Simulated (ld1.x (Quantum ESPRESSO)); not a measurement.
**Pseudopotential generation for Cm: TM, LDA (PW92)**

Do these settings give a usable potential? It is generated, then checked for transferability, scattering, ghosts and hardness.

Method: ld1.x (Quantum ESPRESSO) 7.5, LDA (PW92), scalar-relativistic.

## (1) The design

Typed settings, in words:

```json
{
  "element": "curium (Cm, Z = 96)",
  "type": "norm-conserving Troullier–Martins (Kleinman–Bylander form)",
  "frozen core": "[Rn]",
  "valence charge": "10",
  "reference configuration": "5f7 6d1 7s1 7p0 (charge +1)",
  "partial waves": "7s (bound): rc 2.45 bohr; 7p (bound, empty): rc 4.05 bohr; 6d (bound): rc 2.95 bohr; 5f (bound): rc 1.65 bohr",
  "local potential": "all-electron potential smoothed inside 1.65 bohr (lloc = -2)",
  "core correction": "Bessel-smoothed model core inside 1.30 bohr"
}
```

## (2) Generating the potential

The input, Cm.in:

```
 &input
   title='Cm', zed=96., rel=1, dft='PW', iswitch=3,
   config='[Rn] 5f7 6d1 7s1 7p0',
   nld=4, rlderiv=4.40, eminld=-3.0, emaxld=5.0, deld=0.02
 /
 &inputp
   pseudotype=2, tm=.true., lloc=-2, rcloc=1.65,
   nlcc=.true., new_core_ps=.true., rcore=1.30,
   file_pseudopw='Cm.UPF', file_wfcaegen='ae.wfc', file_wfcncgen='nc.wfc', file_beta='beta', file_chi='chi'
 /
4
7S  1  0   1.00   0.00  2.45  2.45  0.0
7P  2  1   0.00   0.00  4.05  4.05  0.0
6D  3  2   1.00   0.00  2.95  2.95  0.0
5F  4  3   7.00   0.00  1.65  1.65  0.0
 &test
   configts(1)='5f7 6d1 7s1 7p0'
 /
```

Command:

```bash
ld1.x < Cm.in > Cm.out
```

Output in Cm.out (without the banner and most projector matrices):

```text
     Program LD1 v.7.5
     --------------------------- All-electron run ----------------------------

     Cm
     scalar relativistic calculation

     atomic number is 96.00
     dft =PW   lsd =0 sic =0 latt =0  beta=0.20 tr2=1.0E-14
     Exchange-correlation= PW
                           (   1   4   0   0   0   0   0)
     mesh =1295 r(mesh) = 100.54967 a.u. xmin = -7.00 dx = 0.01250
     1 Ry =  13.60569312 eV, c = 137.03599908

     n l     nl                  e(Ry)          e(Ha)          e(eV)
     1 0     1S 1( 2.00)     -9473.8107     -4736.9054   -128897.7617
     2 0     2S 1( 2.00)     -1801.4452      -900.7226    -24509.9108
     2 1     2P 1( 6.00)     -1471.9338      -735.9669    -20026.6798
     3 0     3S 1( 2.00)      -461.5779      -230.7890     -6280.0879
     3 1     3P 1( 6.00)      -371.1347      -185.5674     -5049.5453
     4 0     4S 1( 2.00)      -121.0304       -60.5152     -1646.7021
     4 1     4P 1( 6.00)       -91.5636       -45.7818     -1245.7860
     3 2     3D 1(10.00)      -298.1544      -149.0772     -4056.5971
     5 0     5S 1( 2.00)       -28.0001       -14.0001      -380.9611
     5 1     5P 1( 6.00)       -18.6630        -9.3315      -253.9227
     4 2     4D 1(10.00)       -63.8343       -31.9172      -868.5104
     6 0     6S 1( 2.00)        -4.6158        -2.3079       -62.8013
     5 2     5D 1(10.00)        -9.3735        -4.6868      -127.5333
     4 3     4F 1(14.00)       -35.0700       -17.5350      -477.1513
     6 1     6P 1( 6.00)        -2.3963        -1.1981       -32.6029
     5 3     5F 1( 7.00)        -0.9863        -0.4932       -13.4195
     6 2     6D 1( 1.00)        -0.5948        -0.2974        -8.0922
     7 0     7S 1( 1.00)        -0.7484        -0.3742       -10.1820
     7 1     7P 1( 0.00)        -0.4135        -0.2068        -5.6265

     final scf error:  8.8E-15 reached in  31 iterations

     Etot =  -62420.197119 Ry,  -31210.098559 Ha, -849270.046677 eV

     Ekin =   74967.543358 Ry,   37483.771679 Ha, 1019985.389113 eV
     Encl = -159415.275365 Ry,  -79707.637683 Ha,-2168955.315737 eV
     Eh   =   23016.975905 Ry,   11508.487952 Ha,  313161.910777 eV
     Exc  =    -989.441016 Ry,    -494.720508 Ha,  -13462.030830 eV

     normalization and overlap integrals

     s(1S/1S) =  1.000000  <r> =   0.0128  <r2> =    0.0002  r(max) =   0.0075
     s(2S/2S) =  1.000000  <r> =   0.0537  <r2> =    0.0034  r(max) =   0.0450
     s(2P/2P) =  1.000000  <r> =   0.0507  <r2> =    0.0032  r(max) =   0.0392
     s(3S/3S) =  1.000000  <r> =   0.1386  <r2> =    0.0220  r(max) =   0.1285
     s(3P/3P) =  1.000000  <r> =   0.1439  <r2> =    0.0241  r(max) =   0.1318
     s(4S/4S) =  1.000000  <r> =   0.2988  <r2> =    0.1007  r(max) =   0.2860
     s(4P/4P) =  1.000000  <r> =   0.3240  <r2> =    0.1191  r(max) =   0.3082
     s(3D/3D) =  1.000000  <r> =   0.1312  <r2> =    0.0201  r(max) =   0.1079
     s(5S/5S) =  1.000000  <r> =   0.6123  <r2> =    0.4191  r(max) =   0.5831
     s(5P/5P) =  1.000000  <r> =   0.6921  <r2> =    0.5376  r(max) =   0.6526
     s(4D/4D) =  1.000000  <r> =   0.3353  <r2> =    0.1292  r(max) =   0.3082
     s(6S/6S) =  1.000000  <r> =   1.3420  <r2> =    2.0124  r(max) =   1.2345
     s(5D/5D) =  1.000000  <r> =   0.8044  <r2> =    0.7347  r(max) =   0.7303
     s(4F/4F) =  1.000000  <r> =   0.3276  <r2> =    0.1250  r(max) =   0.2653
     s(6P/6P) =  1.000000  <r> =   1.6787  <r2> =    3.1753  r(max) =   1.4891
     s(5F/5F) =  1.000000  <r> =   1.2258  <r2> =    1.8505  r(max) =   0.9145
     s(6D/6D) =  1.000000  <r> =   2.8145  <r2> =    9.2734  r(max) =   2.1938
     s(7S/7S) =  1.000000  <r> =   3.5074  <r2> =   13.7717  r(max) =   3.0745
     s(7P/7P) =  1.000000  <r> =   4.7567  <r2> =   25.3578  r(max) =   4.2024

     ------------------------ End of All-electron run ------------------------

     --------------------- Generating NC pseudopotential ---------------------

      Generating local potential from pseudized AE potential:
      Matching radius rcloc =   1.6500
      Enforcing V''(0)=0 (lloc=-2)

      Local pseudo, rcloc= 1.666 Estimated cut-off energy=    11.58 Ry

      Computing core charge for nlcc:

       r > 1.31 : true rho core
      Core charge pseudized with two Bessel functions
      Integrated core pseudo-charge :  19.21

      Wfc   7S  rcut= 2.425  Using Troullier-Martins method

      Wfc   7P  rcut= 4.099  Using Troullier-Martins method

      Wfc   6D  rcut= 2.961  Using Troullier-Martins method

      Wfc   5F  rcut= 1.666  Using Troullier-Martins method

     ------------------- End of pseudopotential generation -------------------

     [... the all-electron block is printed once more ...]


     Computing logarithmic derivative in   4.39040
     Computing logarithmic derivative in   4.39040
     Computing the partial wave expansion
     R is outside the sphere for l=    0 j= 0.00
     R is outside the sphere for l=    1 j= 0.00
     R is outside the sphere for l=    2 j= 0.00
     R is outside the sphere for l=    3 j= 0.00

     ---------------------- Testing the pseudopotential ----------------------

     Cm
     scalar relativistic calculation

     atomic number is 96.00   valence charge is 10.00
     dft =PW   lsd =0 sic =0 latt =0  beta=0.20 tr2=1.0E-14
     mesh =1295 r(mesh) = 100.54967 xmin = -7.00 dx = 0.01250

     n l     nl             e AE (Ry)        e PS (Ry)    De AE-PS (Ry)
     4 3     5F   1( 7.00)       -0.98632       -0.98632       -0.00000
     3 2     6D   1( 1.00)       -0.59477       -0.59477        0.00000
     1 0     7S   1( 1.00)       -0.74837       -0.74837       -0.00000
     2 1     7P   1( 0.00)       -0.41354       -0.41354        0.00000

     eps = 6.4E-16  iter =  6

     Etot =  -62420.197119 Ry,  -31210.098559 Ha, -849270.046677 eV
     Etotps =   -85.666633 Ry,     -42.833317 Ha,   -1165.553924 eV

     Ekin =     102.486559 Ry,      51.243279 Ha,    1394.400670 eV
     Encl =    -139.208852 Ry,     -69.604426 Ha,   -1894.032917 eV
     Ehrt =      47.175272 Ry,      23.587636 Ha,     641.852277 eV
     Ecxc =     -46.695096 Ry,     -23.347548 Ha,    -635.319153 eV
     (Ecc =     -31.165018 Ry,     -15.582509 Ha,    -424.021670 eV)
     Epseu=     -49.424516 Ry,     -24.712258 Ha,    -672.454801 eV

     ---------------------- End of pseudopotential test ----------------------
```

It took 3.2 s on 1 thread of Neoverse-V1, shared host. (Generation and the later configuration tests together.)

Partial waves on a coarse radial grid (AE all-electron, PS pseudo):

| r (bohr) | 5f AE | 5f PS | 7s AE | 7s PS |
| --- | --- | --- | --- | --- |
| 0.202 | -0.4944 | 0.0191 | -0.1187 | 0.0692 |
| 0.405 | 0.0188 | 0.2234 | 0.1367 | 0.1266 |
| 0.607 | 0.6749 | 0.6508 | 0.1202 | 0.1627 |
| 0.810 | 0.9453 | 0.9753 | -0.1534 | 0.1766 |
| 1.012 | 0.9575 | 1.0075 | -0.3003 | 0.1758 |
| 1.215 | 0.8620 | 0.8811 | -0.2758 | 0.1727 |
| 1.418 | 0.7367 | 0.7385 | -0.1468 | 0.1793 |
| 1.620 | 0.6153 | 0.6153 | 0.0202 | 0.2057 |
| 1.822 | 0.5082 | 0.5082 | 0.1855 | 0.2604 |
| 2.025 | 0.4174 | 0.4174 | 0.3294 | 0.3456 |
| 2.228 | 0.3423 | 0.3423 | 0.4435 | 0.4443 |
| 2.430 | 0.2812 | 0.2812 | 0.5266 | 0.5266 |
| 2.632 | 0.2312 | 0.2312 | 0.5819 | 0.5819 |
| 2.835 | 0.1903 | 0.1903 | 0.6136 | 0.6136 |
| 3.037 | 0.1570 | 0.1570 | 0.6258 | 0.6258 |
| 3.240 | 0.1296 | 0.1296 | 0.6224 | 0.6224 |
| 3.442 | 0.1072 | 0.1072 | 0.6073 | 0.6073 |
| 3.645 | 0.0888 | 0.0888 | 0.5833 | 0.5833 |
| 3.847 | 0.0736 | 0.0736 | 0.5533 | 0.5533 |
| 4.050 | 0.0610 | 0.0610 | 0.5191 | 0.5191 |
| 4.252 | 0.0507 | 0.0507 | 0.4828 | 0.4828 |
| 4.455 | 0.0421 | 0.0421 | 0.4453 | 0.4453 |
| 4.658 | 0.0349 | 0.0349 | 0.4079 | 0.4079 |
| 4.860 | 0.0290 | 0.0290 | 0.3715 | 0.3715 |
| 5.062 | 0.0241 | 0.0241 | 0.3365 | 0.3365 |
| 5.265 | 0.0200 | 0.0200 | 0.3032 | 0.3032 |

[end of part 1 of 2]
